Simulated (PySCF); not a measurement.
# C₄H₈O₃Si: runs on many settings, part 2 of 2

PySCF 2.14.0. Atoms count from 0.

## (5) Spin-spin couplings: PBE0/pcseg-1 in cyclohexane

Job settings and geometry (Å):

```
{"job": {"kind": "j", "xc": "PBE0", "basis": "pcseg-1", "solvent": "cyclohexane"}, "charge": 0, "multiplicity": 1}
C      3.168157    -0.039893     0.248132
C      2.423639    -1.042279    -0.176695
O      1.081449    -1.108184    -0.131051
Si    -0.002744    -0.224760     0.666945
O     -1.414750    -1.038563     0.644750
C     -2.454778    -0.249412     0.148142
C     -1.914705     1.180291    -0.081737
O     -0.519109     1.113696    -0.121874
H      2.722695     0.837159     0.680365
H      4.237686    -0.072471     0.164821
H      2.847776    -1.931388    -0.627598
H      0.384620     0.084626     2.035437
H     -2.805247    -0.691890    -0.789111
H     -3.275333    -0.245104     0.870186
H     -2.271620     1.606977    -1.021079
H     -2.215334     1.830139     0.746438
```

With the program's defaults for keys left out, this is: PBE0/pcseg-1 indirect spin-spin coupling, non-relativistic, IEF-PCM cyclohexane.

The program printed:

```text
coarse grid: 14192 points
cycle   1  E = -671.5995158547  dE =  1.472e+00  |g| = 8.991e-01  |ddm| = 4.119e+00
cycle   2  E = -671.4471902735  dE =  1.523e-01  |g| = 1.280e+00  |ddm| = 1.731e+00
cycle   3  E = -671.7495171297  dE = -3.023e-01  |g| = 7.909e-02  |ddm| = 1.074e+00
cycle   4  E = -671.7505164643  dE = -9.993e-04  |g| = 3.858e-02  |ddm| = 9.298e-02
cycle   5  E = -671.7508662339  dE = -3.498e-04  |g| = 1.305e-02  |ddm| = 4.249e-02
cycle   6  E = -671.7509042578  dE = -3.802e-05  |g| = 4.149e-03  |ddm| = 1.376e-02
cycle   7  E = -671.7509078976  dE = -3.640e-06  |g| = 7.784e-04  |ddm| = 3.645e-03
final grid: 133360 points
cycle   8  E = -671.8298862833  dE = -1.699e-05  |g| = 1.229e-02  |ddm| = 2.228e-02
cycle   9  E = -671.8298552125  dE =  3.107e-05  |g| = 1.786e-02  |ddm| = 2.054e-02
cycle  10  E = -671.8299156686  dE = -6.046e-05  |g| = 1.147e-03  |ddm| = 1.278e-02
cycle  11  E = -671.8299159760  dE = -3.073e-07  |g| = 2.549e-04  |ddm| = 1.217e-03
cycle  12  E = -671.8299159876  dE = -1.160e-08  |g| = 1.184e-04  |ddm| = 2.895e-04
cycle  13  E = -671.8299159906  dE = -3.071e-09  |g| = 2.077e-05  |ddm| = 1.100e-04
cycle  14  E = -671.8299159907  dE = -8.777e-11  |g| = 7.193e-06  |ddm| = 2.828e-05
converged SCF energy = -671.8299159907

Indirect spin-spin couplings (Hz)
  i      j    bonds     total        FC       PSO       DSO        SD
  0 C    1 C    1     94.631   103.432    -8.996     0.195         -
  0 C    2 O    2      2.033     0.162     1.849     0.022         -
  0 C    3 Si   3     -2.660    -2.611    -0.018    -0.011    -0.020
  0 C    8 H    1    156.093   154.912     0.410     0.770         -
  0 C    9 H    1    166.576   165.663     0.251     0.661         -
  0 C   10 H    2      6.198     7.505    -0.772    -0.534         -
  0 C   11 H    4      0.247     0.223    -0.088     0.112         -
  1 C    2 O    1      5.491     2.990     2.667    -0.166         -
  1 C    3 Si   2     -0.496    -0.748     0.220     0.030     0.002
  1 C    4 O    3     -0.674    -0.726     0.004     0.048         -
  1 C    7 O    3      0.331     0.295     0.016     0.019         -
  1 C    8 H    2     -6.848    -5.128    -1.340    -0.379         -
  1 C    9 H    2      3.237     4.937    -1.278    -0.421         -
  1 C   10 H    1    181.080   180.344    -0.292     1.028         -
  1 C   11 H    3     -0.383    -0.241    -0.068    -0.075         -
  1 C   12 H    5     -0.162    -0.031     0.094    -0.225         -
  1 C   15 H    5     -0.155     0.015     0.126    -0.297         -
  2 O    3 Si   1     -1.064     5.186    -6.488     0.099     0.139
  2 O    5 C    3     -0.431    -0.483     0.014     0.038         -
  2 O    6 C    3     -0.022    -0.078     0.008     0.048         -
  2 O    8 H    3     -2.466    -2.902     0.451    -0.014         -
  2 O    9 H    3     -4.432    -4.925     0.228     0.265         -
  2 O   10 H    2    -16.887   -16.941    -0.012     0.066         -
  2 O   11 H    2    -10.287   -10.681     0.235     0.159         -
  2 O   12 H    4      0.190     0.147    -0.013     0.055         -
  2 O   13 H    4     -0.949    -1.063    -0.104     0.218         -
  2 O   15 H    4     -0.311    -0.450    -0.097     0.236         -
  3 Si   4 O    1     -8.863    -2.348    -7.173     0.093     0.564
  3 Si   5 C    2     -2.650    -3.063     0.403    -0.002     0.013
  3 Si   6 C    2     -2.833    -3.173     0.355    -0.009    -0.005
  3 Si   7 O    1    -14.244    -7.631    -7.258     0.093     0.552
  3 Si   9 H    4      0.773     0.676    -0.124     0.201     0.019
  3 Si  10 H    3     -9.004    -8.963    -0.304     0.333    -0.069
  3 Si  11 H    1   -285.900  -285.395     1.037    -0.649    -0.894
  3 Si  12 H    3     -1.029    -1.364     0.056     0.236     0.043
  3 Si  13 H    3     -5.434    -5.633    -0.081     0.274     0.006
  3 Si  14 H    3     -6.930    -7.068    -0.187     0.341    -0.017
  3 Si  15 H    3     -0.386    -0.645     0.103     0.110     0.045
  4 O    5 C    1      9.313    10.429    -0.948    -0.169         -
  4 O    6 C    2     -0.786    -0.982     0.216    -0.019         -
  4 O   11 H    2    -12.271   -12.567     0.183     0.113         -
  4 O   12 H    2     -7.389    -6.758    -0.634     0.003         -
  4 O   13 H    2     -7.195    -6.547    -0.663     0.015         -
  4 O   14 H    3     -0.996    -1.067    -0.149     0.220         -
  4 O   15 H    3     -0.106    -0.004    -0.214     0.112         -
  5 C    6 C    1     42.534    42.299    -0.051     0.286         -
  5 C    7 O    2     -0.770    -1.012     0.263    -0.021         -
  5 C   11 H    3      0.346     0.560     0.130    -0.344         -
  5 C   12 H    1    153.700   152.771    -0.151     1.080         -
  5 C   13 H    1    155.308   154.420    -0.172     1.060         -
  5 C   14 H    2      1.209     1.134     0.093    -0.017         -
  5 C   15 H    2     -0.540    -0.544    -0.018     0.022         -
  6 C    7 O    1     10.092    11.184    -0.924    -0.168         -
  6 C   11 H    3      0.295     0.472     0.069    -0.246         -
  6 C   12 H    2     -0.537    -0.545     0.003     0.005         -
  6 C   13 H    2      1.247     1.171     0.076     0.000         -
  6 C   14 H    1    156.869   156.036    -0.223     1.056         -
  6 C   15 H    1    151.962   150.994    -0.124     1.092         -
  7 O    8 H    5     -0.201    -0.132     0.086    -0.156         -
  7 O   10 H    4     -0.572    -0.659    -0.078     0.165         -
  7 O   11 H    2    -11.532   -11.867     0.212     0.124         -
  7 O   12 H    3      0.091     0.153    -0.166     0.104         -
  7 O   13 H    3     -0.440    -0.510    -0.153     0.223         -
  7 O   14 H    2     -8.705    -8.043    -0.671     0.009         -
  7 O   15 H    2     -5.418    -4.797    -0.635     0.014         -
  8 H    9 H    2     -4.766    -4.070     2.744    -3.440         -
  8 H   10 H    3     10.098    11.590     1.739    -3.231         -
  8 H   11 H    5      1.401     0.631    -0.921     1.691         -
  8 H   12 H    7     -0.400     0.006     0.422    -0.828         -
  8 H   13 H    7     -0.387     0.006     0.406    -0.799         -
  8 H   14 H    7     -0.241    -0.007     0.284    -0.517         -
  8 H   15 H    7     -0.155    -0.006     0.060    -0.210         -
  9 H   10 H    3      4.665     5.053     0.274    -0.662         -
  9 H   12 H    7     -0.344     0.009     0.482    -0.834         -
  9 H   13 H    7     -0.370     0.011     0.540    -0.921         -
  9 H   14 H    7     -0.315    -0.005     0.470    -0.780         -
  9 H   15 H    7     -0.335    -0.005     0.470    -0.799         -
 10 H   11 H    4      0.329     0.950     0.779    -1.399         -
 10 H   12 H    6     -0.263    -0.000     0.366    -0.629         -
 10 H   13 H    6     -0.436    -0.006     0.638    -1.068         -
 10 H   14 H    6     -0.362     0.002     0.537    -0.901         -
 10 H   15 H    6     -0.500    -0.000     0.689    -1.189         -
 11 H   12 H    4     -0.866     0.216     1.074    -2.156         -
 11 H   13 H    4     -0.532    -0.137     0.376    -0.772         -
 11 H   14 H    4     -1.062    -0.148     1.042    -1.955         -
 11 H   15 H    4     -0.241    -0.212    -0.113     0.084         -
 12 H   13 H    2     -8.101    -7.752     1.676    -2.024         -
 12 H   14 H    3      5.734     5.364    -0.212     0.583         -
 12 H   15 H    3      7.426     8.161     1.516    -2.251         -
 13 H   14 H    3      1.458     1.881     1.031    -1.454         -
 13 H   15 H    3      6.178     5.748    -0.286     0.717         -
 14 H   15 H    2     -8.660    -8.310     1.675    -2.025         -
```

Run time: 28 s. Hardware: 1 thread of Arm Neoverse V2, shared host; peak memory 0.89 GiB.

This basis has no tight s functions, so the Fermi-contact terms are rough.

A choice of the couplings up to four bonds, sorted by the number of bonds, with means over like pairs; isotopes 13C, 1H, 17O, 29Si:

```
   pair  bonds  J (Hz)  Fermi contact (Hz)  dihedral (°)
Si3–H11      1  -285.9              -285.4             –
 C1–H10      1   181.1               180.3             –
  C0–H9      1   166.6               165.7             –
  C0–H8      1   156.1               154.9             –
 C5–H12      1   155.3               154.4             –
 C5–H13      1   153.6               152.7             –
  C0–C1      1    94.6               103.4             –
  C5–C6      1    42.5                42.3             –
 Si3–O4      1   -11.6                -5.0             –
 O2–H10      2   -16.9               -16.9             –
 O4–H11      2   -11.9               -12.2             –
 O2–H11      2   -10.3               -10.7             –
H12–H13      2    -8.4                -8.0             –
 O4–H12      2    -8.0                -7.4             –
  C1–H8      2    -6.8                -5.1             –
 O4–H13      2    -6.3                -5.7             –
 C0–H10      2     6.2                 7.5             –
  H8–H9      2    -4.8                -4.1             –
 H8–H10      3    10.1                11.6           179
Si3–H10      3    -9.0                -9.0           167
H13–H15      3     6.2                 5.7            19
H12–H14      3     5.7                 5.4            19
 H9–H10      3     4.7                 5.1             0
H12–H15      3     4.4                 5.0             –
  O2–H9      3    -4.4                -4.9          -180
Si3–H12      3    -4.0                -4.2             –
Si3–H13      3    -2.9                -3.1             –
```

The spin-dipole term was solved for some atoms only; pairs without it lack that part.

The response was solved for the nuclei of C, H, Si alone, so couplings that need other nuclei can be missing.

Quadrupole couplings from the field gradients of the same density:

```
atom  isotope  eQq/h (MHz)     η
  O7      17O       -9.589  0.48
  O4      17O       -9.577  0.48
  O2      17O       -8.957  0.11
```

Joined with the shifts from before (OLYP/pcSseg-1, unscaled), the couplings predict the line list below for 500 MHz.

1H NMR δ 6.48 (m, 1H), 4.86 (q, J = 1.1 Hz, 1H), 4.43 (m, 2H), 4.35 (m, 1H), 4.34 (m, 1H), 4.27 (m, 2H).

## (6) NMR shieldings: LC-wPBE/MINI

Same as in step 5 but for these lines:

```diff
@@ -1,2 +1,2 @@
-{"job": {"kind": "j", "xc": "PBE0", "basis": "pcseg-1", "solvent": "cyclohexane"}, "charge": 0, "multiplicity": 1}
+{"job": {"kind": "nmr", "xc": "LC-wPBE", "basis": "MINI", "pop": false}, "charge": 0, "multiplicity": 1}
 C      3.168157    -0.039893     0.248132
```

Method: GIAO LC-wPBE/MINI NMR shielding, non-relativistic, gas phase.

The program printed:

```text
coarse grid: 14192 points
cycle   1  E = -667.3554312101  dE =  2.199e+00  |g| = 7.475e-01  |ddm| = 6.069e+00
cycle   2  E = -667.4756182183  dE = -1.202e-01  |g| = 5.185e-01  |ddm| = 2.011e+00
cycle   3  E = -667.5503429499  dE = -7.472e-02  |g| = 3.904e-02  |ddm| = 7.810e-01
cycle   4  E = -667.5507658459  dE = -4.229e-04  |g| = 2.690e-02  |ddm| = 1.069e-01
cycle   5  E = -667.5509997860  dE = -2.339e-04  |g| = 3.130e-03  |ddm| = 4.645e-02
cycle   6  E = -667.5510038576  dE = -4.072e-06  |g| = 7.957e-04  |ddm| = 7.285e-03
final grid: 133360 points
cycle   7  E = -667.5998106569  dE = -1.925e-05  |g| = 1.808e-03  |ddm| = 1.651e-02
cycle   8  E = -667.5998118252  dE = -1.168e-06  |g| = 8.823e-04  |ddm| = 4.475e-03
cycle   9  E = -667.5998120722  dE = -2.469e-07  |g| = 2.382e-04  |ddm| = 1.666e-03
cycle  10  E = -667.5998120940  dE = -2.184e-08  |g| = 9.224e-05  |ddm| = 5.874e-04
cycle  11  E = -667.5998120974  dE = -3.334e-09  |g| = 2.317e-05  |ddm| = 2.061e-04
cycle  12  E = -667.5998120976  dE = -1.996e-10  |g| = 4.525e-06  |ddm| = 4.816e-05
converged SCF energy = -667.5998120976

GIAO shielding tensors (ppm)
atom      isotropic    diamagn.    paramagn.     s11        s22        s33       span
  0 C      134.875     250.461    -115.586     58.813    144.524    201.288    142.475
  1 C       96.149     243.352    -147.203     28.267     98.114    162.066    133.799
  2 O      332.338     381.998     -49.661    134.319    343.628    519.067    384.748
  3 Si     635.721     865.454    -229.732    556.167    664.925    686.072    129.905
  4 O      482.737     382.389     100.348    361.003    501.852    585.357    224.353
  5 C      170.134     237.159     -67.026    150.469    152.622    207.310     56.841
  6 C      168.721     236.891     -68.170    144.121    154.693    207.349     63.228
  7 O      466.196     378.137      88.059    358.992    478.233    561.364    202.372
  8 H       26.527      25.912       0.615     24.094     24.302     31.185      7.091
  9 H       25.529      29.486      -3.957     23.120     23.659     29.808      6.687
 10 H       23.521      27.200      -3.679     19.675     23.957     26.930      7.255
 11 H       27.487      28.399      -0.912     22.017     24.475     35.968     13.951
 12 H       27.728      26.333       1.396     21.148     25.049     36.989     15.841
 13 H       27.744      29.143      -1.399     21.640     24.990     36.602     14.962
 14 H       27.412      27.032       0.380     21.445     24.740     36.051     14.606
 15 H       28.011      27.921       0.090     21.373     25.420     37.239     15.866
```

It took 8.6 s on 1 thread of Arm Neoverse V2, shared host; peak memory 0.41 GiB.

This run: δ C1 135.0, C0 96.3, C5 61.8, O2 48.7, H10 7.34, H9 5.33 ppm (means over like atoms).

## (7) Comparing the runs: NMR shifts

Shifts (ppm) of some atoms, chosen among heavy atoms and hydrogens apart, means over like atoms, with basis size and wall time:

```
              run     C1    C0   H11   H13     O2     O4    Si3  functions   time
    OLYP/pcSseg-1  146.0  92.1  4.86  4.27  154.0   56.3  -44.9        183   41 s
mPW1PW91/pcSseg-1  153.6  98.4  4.70  4.12  141.8   42.6  -38.5        183   20 s
     PBE/pcSseg-1  151.6  96.0  5.07  4.29  162.4   57.3  -40.5        183   43 s
     LC-wPBE/MINI  135.0  96.3  3.37  2.98   48.7  -93.4  -10.3         52  8.6 s
```

## (8) Outcome

The summary covers parts 1 to 2.

```
                                                               quantity                                            value
13C shifts against TMS (OLYP/pcSseg-1, means over atoms taken as alike)                            146.0, 92.1, 66.4 ppm
 1H shifts against TMS (OLYP/pcSseg-1, means over atoms taken as alike)           6.48, 4.86, 4.43, 4.35, 4.34, 4.27 ppm
17O shifts against H2O (OLYP/pcSseg-1, means over atoms taken as alike)                                  154.0, 56.3 ppm
                                29Si shifts against TMS (OLYP/pcSseg-1)                                        -44.9 ppm
                                  surface potential, least and greatest                               -1.26 V and 1.13 V
                           largest coupling of the table (PBE0/pcseg-1)                      1J(Si,H) Si3–H11, -285.9 Hz
                                               range of the shift of O4                                -93.4 to 57.3 ppm
                                          property runs in this session  5, of which 0 failed and 1 gave unsound results
```

Single values in the summary come from the first run of each kind that ended normally (OLYP/pcSseg-1; PBE0/pcseg-1), which need not be the best level. C1 (alkene carbon bearing oxygen) lies farthest downfield among carbon, at 146.0 ppm; an sp2 carbon further deshielded by the attached heteroatom. At OLYP/pcSseg-1: The largest span, 165 ppm, is at C1, where the paramagnetic term is -207 ppm. By nearest atom (OLYP/pcSseg-1), the HOMO sits on C0 38 %; C1 23 % and the LUMO on C1 33 %; C0 25 %. Of the pairs tabulated at PBE0/pcseg-1, Si3–H11 couples most strongly (-285.9 Hz; Fermi contact -285.4 Hz). Couplings across rotatable bonds belong to this one conformer; where others are populated, the observed values are averages. In ppm, O4 (with its like atoms) moves most: its shift spreads over 150.7 ppm, from -93.4 (LC-wPBE/MINI) to 57.3 (PBE/pcSseg-1). A minimal basis is unusable for shieldings, so that end is no result. Couplings from bases without tight functions are rough.
